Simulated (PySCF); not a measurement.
# C₄H₇Ga: NMR shifts at several levels of theory, part 2 of 2

PySCF 2.14.0. Atoms count from 0. The steps go on from the part before.

## 8. Shielding tensors: CAM-B3LYP/pcSseg-1

Job settings and geometry (Å):

```
{"job": {"kind": "nmr", "xc": "CAM-B3LYP", "basis": "pcSseg-1", "pop": false}, "charge": 0, "multiplicity": 1}
C     -1.566615     0.719057    -0.563400
C     -0.831683    -0.482800    -0.015956
C     -0.228934    -0.497092     1.335550
C      0.647979    -0.424810     0.360664
Ga     2.489810    -0.223777    -0.188065
H     -1.160772     1.653397    -0.145044
H     -1.477875     0.772587    -1.661076
H     -2.641838     0.678579    -0.321488
H     -1.203273    -1.438724    -0.421720
H     -0.415864    -0.490091     2.408664
H      2.807486     0.245220    -1.649673
H      3.621198    -0.538312     0.852277
```

Method: GIAO CAM-B3LYP/pcSseg-1 NMR shielding, non-relativistic, gas phase.

Output:

```text
coarse grid: 45440 points
cycle   1  E = -2081.1111691664  dE =  7.870e-02  |g| = 9.749e-01  |ddm| = 3.145e+00
cycle   2  E = -2081.0987842665  dE =  1.238e-02  |g| = 1.033e+00  |ddm| = 9.911e-01
cycle   3  E = -2081.1941938550  dE = -9.541e-02  |g| = 5.839e-02  |ddm| = 5.452e-01
cycle   4  E = -2081.1945446951  dE = -3.508e-04  |g| = 1.506e-02  |ddm| = 4.828e-02
cycle   5  E = -2081.1945980021  dE = -5.331e-05  |g| = 3.863e-03  |ddm| = 1.499e-02
cycle   6  E = -2081.1946018717  dE = -3.870e-06  |g| = 1.374e-03  |ddm| = 5.977e-03
final grid: 95728 points
cycle   7  E = -2081.1946059346  dE =  3.876e-07  |g| = 1.904e-03  |ddm| = 2.454e-03
cycle   8  E = -2081.1946049647  dE =  9.698e-07  |g| = 2.777e-03  |ddm| = 3.253e-03
cycle   9  E = -2081.1946067924  dE = -1.828e-06  |g| = 9.145e-05  |ddm| = 1.948e-03
cycle  10  E = -2081.1946067941  dE = -1.639e-09  |g| = 2.074e-05  |ddm| = 7.805e-05
cycle  11  E = -2081.1946067941  dE = -7.185e-11  |g| = 5.261e-06  |ddm| = 1.939e-05
converged SCF energy = -2081.1946067941

GIAO shielding tensors (ppm)
atom      isotropic    diamagn.    paramagn.     s11        s22        s33       span
  0 C      155.816     245.601     -89.785    128.395    152.768    186.286     57.891
  1 C      168.402     245.945     -77.543    118.536    140.684    245.987    127.451
  2 C       22.773     257.973    -235.200   -146.763     43.830    171.253    318.016
  3 C       36.406     257.003    -220.597   -118.460     32.773    194.905    313.365
  4 Ga    1186.507    2636.914   -1450.407    945.642   1183.371   1430.507    484.865
  5 H       31.420      29.956       1.464     28.606     29.267     36.387      7.781
  6 H       29.499      29.337       0.162     25.650     27.968     34.880      9.230
  7 H       29.648      28.222       1.426     25.713     27.615     35.618      9.905
  8 H       29.715      30.329      -0.615     23.282     27.553     38.309     15.027
  9 H       22.555      32.022      -9.467     17.609     24.668     25.388      7.779
 10 H       25.323      27.557      -2.234     20.497     20.922     34.549     14.052
 11 H       25.271      27.191      -1.920     20.575     21.173     34.066     13.491
```

Wall time 19 s (1 thread of Arm Neoverse V1, shared host); peak memory 0.89 GiB.

This run: δ C2 159.7, C3 146.0, C0 26.6, C1 14.0, H9 8.77, H10 6.03 ppm (means over like atoms).

## 9. Shielding tensors: wB97X-D/pcSseg-1

The job, as its differences from that of step 8:

```diff
@@ -1,2 +1,2 @@
-{"job": {"kind": "nmr", "xc": "CAM-B3LYP", "basis": "pcSseg-1", "pop": false}, "charge": 0, "multiplicity": 1}
+{"job": {"kind": "nmr", "xc": "wB97X-D", "basis": "pcSseg-1", "pop": false}, "charge": 0, "multiplicity": 1}
 C     -1.566615     0.719057    -0.563400
```

Method: GIAO wB97X-D/pcSseg-1 NMR shielding, non-relativistic, gas phase.

Output:

```text
coarse grid: 45440 points
cycle   1  E = -2081.1025987646  dE =  9.333e-02  |g| = 9.095e-01  |ddm| = 3.136e+00
cycle   2  E = -2081.1046258737  dE = -2.027e-03  |g| = 9.145e-01  |ddm| = 8.914e-01
cycle   3  E = -2081.1754445326  dE = -7.082e-02  |g| = 5.685e-02  |ddm| = 4.585e-01
cycle   4  E = -2081.1758128511  dE = -3.683e-04  |g| = 1.368e-02  |ddm| = 5.634e-02
cycle   5  E = -2081.1758644403  dE = -5.159e-05  |g| = 3.708e-03  |ddm| = 1.826e-02
cycle   6  E = -2081.1758695302  dE = -5.090e-06  |g| = 6.776e-04  |ddm| = 8.237e-03
final grid: 95728 points
cycle   7  E = -2081.1758038048  dE = -1.405e-06  |g| = 5.688e-04  |ddm| = 2.937e-03
cycle   8  E = -2081.1758038476  dE = -4.278e-08  |g| = 4.304e-04  |ddm| = 7.598e-04
cycle   9  E = -2081.1758038858  dE = -3.823e-08  |g| = 1.298e-04  |ddm| = 3.876e-04
cycle  10  E = -2081.1758038894  dE = -3.642e-09  |g| = 4.000e-05  |ddm| = 1.170e-04
cycle  11  E = -2081.1758038899  dE = -4.993e-10  |g| = 1.076e-05  |ddm| = 5.815e-05
converged SCF energy = -2081.1758038899

GIAO shielding tensors (ppm)
atom      isotropic    diamagn.    paramagn.     s11        s22        s33       span
  0 C      157.895     246.518     -88.623    131.362    155.148    187.175     55.813
  1 C      170.257     246.323     -76.066    121.467    143.233    246.073    124.606
  2 C       26.306     258.429    -232.123   -139.467     46.274    172.110    311.577
  3 C       43.124     258.087    -214.963   -106.718     39.940    196.148    302.866
  4 Ga    1200.896    2636.931   -1436.035    966.979   1201.801   1433.909    466.931
  5 H       31.457      29.996       1.461     28.561     29.290     36.519      7.958
  6 H       29.555      29.439       0.115     25.675     27.980     35.010      9.335
  7 H       29.703      28.359       1.344     25.732     27.607     35.772     10.040
  8 H       29.794      30.448      -0.654     23.372     27.556     38.452     15.080
  9 H       22.581      32.108      -9.528     17.657     24.708     25.376      7.719
 10 H       25.412      27.544      -2.132     20.574     20.978     34.685     14.111
 11 H       25.359      27.167      -1.808     20.639     21.229     34.209     13.570
```

It took 18 s on 1 thread of Arm Neoverse V1, shared host; peak memory 0.9 GiB.

This run: δ C2 158.2, C3 141.4, C0 26.6, C1 14.3, H9 8.80, H10 5.99 ppm (means over like atoms).

## 10. Nuclear shieldings: LC-wPBE/pcSseg-1

The job, as its differences from that of step 9:

```diff
@@ -1,2 +1,2 @@
-{"job": {"kind": "nmr", "xc": "wB97X-D", "basis": "pcSseg-1", "pop": false}, "charge": 0, "multiplicity": 1}
+{"job": {"kind": "nmr", "xc": "LC-wPBE", "basis": "pcSseg-1", "pop": false}, "charge": 0, "multiplicity": 1}
 C     -1.566615     0.719057    -0.563400
```

With the program's defaults for keys left out, this is: GIAO LC-wPBE/pcSseg-1 NMR shielding, non-relativistic, gas phase.

Output:

```text
coarse grid: 45440 points
cycle   1  E = -2080.7329145998  dE =  1.646e-01  |g| = 1.001e+00  |ddm| = 3.132e+00
cycle   2  E = -2080.7434594739  dE = -1.054e-02  |g| = 9.802e-01  |ddm| = 9.073e-01
cycle   3  E = -2080.8158260717  dE = -7.237e-02  |g| = 6.093e-02  |ddm| = 4.516e-01
cycle   4  E = -2080.8164463470  dE = -6.203e-04  |g| = 1.166e-02  |ddm| = 7.879e-02
cycle   5  E = -2080.8164936602  dE = -4.731e-05  |g| = 5.849e-03  |ddm| = 2.463e-02
cycle   6  E = -2080.8165031039  dE = -9.444e-06  |g| = 1.575e-03  |ddm| = 8.424e-03
final grid: 95728 points
cycle   7  E = -2080.8165235926  dE = -2.714e-07  |g| = 1.823e-03  |ddm| = 2.914e-03
cycle   8  E = -2080.8165233583  dE =  2.343e-07  |g| = 2.036e-03  |ddm| = 2.525e-03
cycle   9  E = -2080.8165242909  dE = -9.326e-07  |g| = 1.028e-04  |ddm| = 1.266e-03
cycle  10  E = -2080.8165242954  dE = -4.465e-09  |g| = 5.018e-05  |ddm| = 1.281e-04
cycle  11  E = -2080.8165242974  dE = -2.034e-09  |g| = 1.945e-05  |ddm| = 1.455e-04
cycle  12  E = -2080.8165242976  dE = -1.328e-10  |g| = 6.491e-06  |ddm| = 2.579e-05
converged SCF energy = -2080.8165242976

GIAO shielding tensors (ppm)
atom      isotropic    diamagn.    paramagn.     s11        s22        s33       span
  0 C      163.450     246.281     -82.832    138.094    161.258    190.997     52.904
  1 C      176.386     245.054     -68.668    128.390    150.310    250.459    122.069
  2 C       27.250     258.170    -230.920   -148.375     53.290    176.833    325.208
  3 C       45.322     259.233    -213.911   -111.459     45.761    201.664    313.123
  4 Ga    1202.684    2636.176   -1433.492    972.680   1207.445   1427.928    455.248
  5 H       31.402      29.834       1.568     28.225     29.210     36.772      8.547
  6 H       29.565      29.374       0.191     25.531     27.920     35.243      9.712
  7 H       29.702      28.382       1.320     25.596     27.523     35.985     10.389
  8 H       29.784      30.476      -0.691     23.294     27.336     38.724     15.430
  9 H       22.487      32.105      -9.618     17.219     24.445     25.797      8.578
 10 H       25.520      27.325      -1.805     20.701     21.025     34.833     14.132
 11 H       25.470      26.977      -1.507     20.709     21.310     34.391     13.682
```

Run time: 24 s. Hardware: 1 thread of Arm Neoverse V1, shared host; peak memory 0.82 GiB.

In short: δ C2 161.3, C3 143.2, C0 25.1, C1 12.2, H9 8.84, H10 5.83 ppm (means over like atoms).

## 11. Shielding tensors: PBE0/6-31G

The job, as its differences from that of step 10:

```diff
@@ -1,2 +1,2 @@
-{"job": {"kind": "nmr", "xc": "LC-wPBE", "basis": "pcSseg-1", "pop": false}, "charge": 0, "multiplicity": 1}
+{"job": {"kind": "nmr", "xc": "PBE0", "basis": "6-31G", "pop": true}, "charge": 0, "multiplicity": 1}
 C     -1.566615     0.719057    -0.563400
```

Method: GIAO PBE0/6-31G NMR shielding, non-relativistic, gas phase.

Output:

```text
coarse grid: 45440 points
cycle   1  E = -2080.5128406502  dE =  5.464e-02  |g| = 3.357e-01  |ddm| = 3.300e+00
cycle   2  E = -2080.5048940404  dE =  7.947e-03  |g| = 3.851e-01  |ddm| = 8.694e-01
cycle   3  E = -2080.5463051152  dE = -4.141e-02  |g| = 5.711e-02  |ddm| = 5.257e-01
cycle   4  E = -2080.5468394471  dE = -5.343e-04  |g| = 3.578e-02  |ddm| = 8.734e-02
cycle   5  E = -2080.5471804466  dE = -3.410e-04  |g| = 6.229e-03  |ddm| = 4.182e-02
cycle   6  E = -2080.5471886060  dE = -8.159e-06  |g| = 1.534e-03  |ddm| = 6.782e-03
final grid: 95728 points
cycle   7  E = -2080.5472397656  dE =  2.385e-07  |g| = 1.889e-03  |ddm| = 4.055e-03
cycle   8  E = -2080.5472389636  dE =  8.020e-07  |g| = 2.602e-03  |ddm| = 4.836e-03
cycle   9  E = -2080.5472405965  dE = -1.633e-06  |g| = 4.228e-04  |ddm| = 2.953e-03
cycle  10  E = -2080.5472406436  dE = -4.710e-08  |g| = 3.535e-05  |ddm| = 4.090e-04
cycle  11  E = -2080.5472406439  dE = -3.329e-10  |g| = 8.013e-06  |ddm| = 4.552e-05
converged SCF energy = -2080.5472406439

GIAO shielding tensors (ppm)
atom      isotropic    diamagn.    paramagn.     s11        s22        s33       span
  0 C      173.758     247.351     -73.593    150.800    169.381    201.093     50.293
  1 C      185.430     248.429     -62.999    136.951    162.655    256.684    119.733
  2 C       53.727     265.654    -211.927    -90.094     64.632    186.643    276.737
  3 C       64.008     254.231    -190.224    -71.000     58.814    204.208    275.208
  4 Ga    1625.106    2629.212   -1004.106   1442.678   1653.794   1778.846    336.168
  5 H       32.424      30.124       2.300     29.292     30.336     37.644      8.352
  6 H       30.704      29.881       0.822     26.819     28.949     36.344      9.525
  7 H       30.953      29.732       1.221     26.956     28.857     37.045     10.089
  8 H       30.694      30.520       0.175     24.430     28.156     39.497     15.067
  9 H       24.230      30.554      -6.324     20.255     25.536     26.899      6.644
 10 H       25.640      28.541      -2.902     20.073     22.014     34.831     14.758
 11 H       25.625      28.032      -2.407     20.314     22.227     34.332     14.019
```

It took 7.7 s on 1 thread of Arm Neoverse V1, shared host; peak memory 0.47 GiB.

In short: δ C2 145.8, C3 135.5, C0 25.8, C1 14.1, H9 8.38, H10 6.98 ppm (means over like atoms).

## 12. Side by side: NMR shifts

Shifts (ppm) of some atoms, chosen among heavy atoms and hydrogens apart, means over like atoms, with basis size and wall time:

| run | C2 | C3 | C0 | C1 | H9 | H10 | Ga4 | functions | time |
| --- | --- | --- | --- | --- | --- | --- | --- | --- | --- |
| PBE0/pcSseg-1 | 156.8 | 142.2 | 26.5 | 16.2 | 8.78 | 6.01 | 493 | 144 | 14 s |
| mPW1PW91/pcSseg-1 | 156.8 | 142.0 | 26.6 | 16.2 | 8.75 | 5.98 | 489 | 144 | 14 s |
| WP04/pcSseg-1 | 152.5 | 140.6 | 27.0 | 18.3 | 8.27 | 5.16 | 411 | 144 | 14 s |
| B97-2/pcSseg-1 | 152.7 | 138.3 | 26.6 | 16.5 | 8.68 | 5.91 | 477 | 144 | 13 s |
| BHandHLYP/pcSseg-1 | 160.2 | 143.8 | 27.2 | 12.9 | 8.95 | 5.71 | 455 | 144 | 13 s |
| CAM-B3LYP/pcSseg-1 | 159.7 | 146.0 | 26.6 | 14.0 | 8.77 | 6.03 | 520 | 144 | 19 s |
| wB97X-D/pcSseg-1 | 158.2 | 141.4 | 26.6 | 14.3 | 8.80 | 5.99 | 513 | 144 | 18 s |
| LC-wPBE/pcSseg-1 | 161.3 | 143.2 | 25.1 | 12.2 | 8.84 | 5.83 | 503 | 144 | 24 s |
| PBE0/6-31G | 145.8 | 135.5 | 25.8 | 14.1 | 8.38 | 6.98 | 417 | 77 | 7.7 s |

## 13. Summary of results

What follows sums up all 2 parts.

| quantity | value |
| --- | --- |
| point group | C1 |
| rotational constants (main isotopes) | 8.70, 1.48, 1.32 GHz |
| 13C shifts against TMS (PBE0/pcSseg-1) | 156.8, 142.2, 26.5, 16.2 ppm |
| 1H shifts against TMS (PBE0/pcSseg-1, means over atoms taken as alike) | 8.78, 6.01, 1.66, 1.15 ppm |
| 71Ga shifts against GaH4- (PBE0/pcSseg-1) | 493 ppm |
| range of the shift of Ga4 | 411 to 520 ppm |

Single values in the summary come from the first sound run of each kind (PBE0/pcSseg-1), which need not be the best level. The start of the PBE0/def2-SVP relaxation was shaken at random by about 0.01 Å, so part of the energy gained, and of the first lengths quoted, undoes that. The optimisation took 19 steps and gained 0.149 eV; among the close pairs (by a distance rule), C1–C3 changed most, from 1.569 to 1.528 Å. At PBE0/pcSseg-1: The largest span, 437 ppm, is at Ga4, where the paramagnetic term is -1419 ppm. Across the 9 runs the shift of Ga4 moves most, between 411 (WP04/pcSseg-1) and 520 ppm (CAM-B3LYP/pcSseg-1). Part of that comes from the computed reference. Spin-orbit coupling is left out, which matters for shieldings and couplings at and beside the heavy atoms.
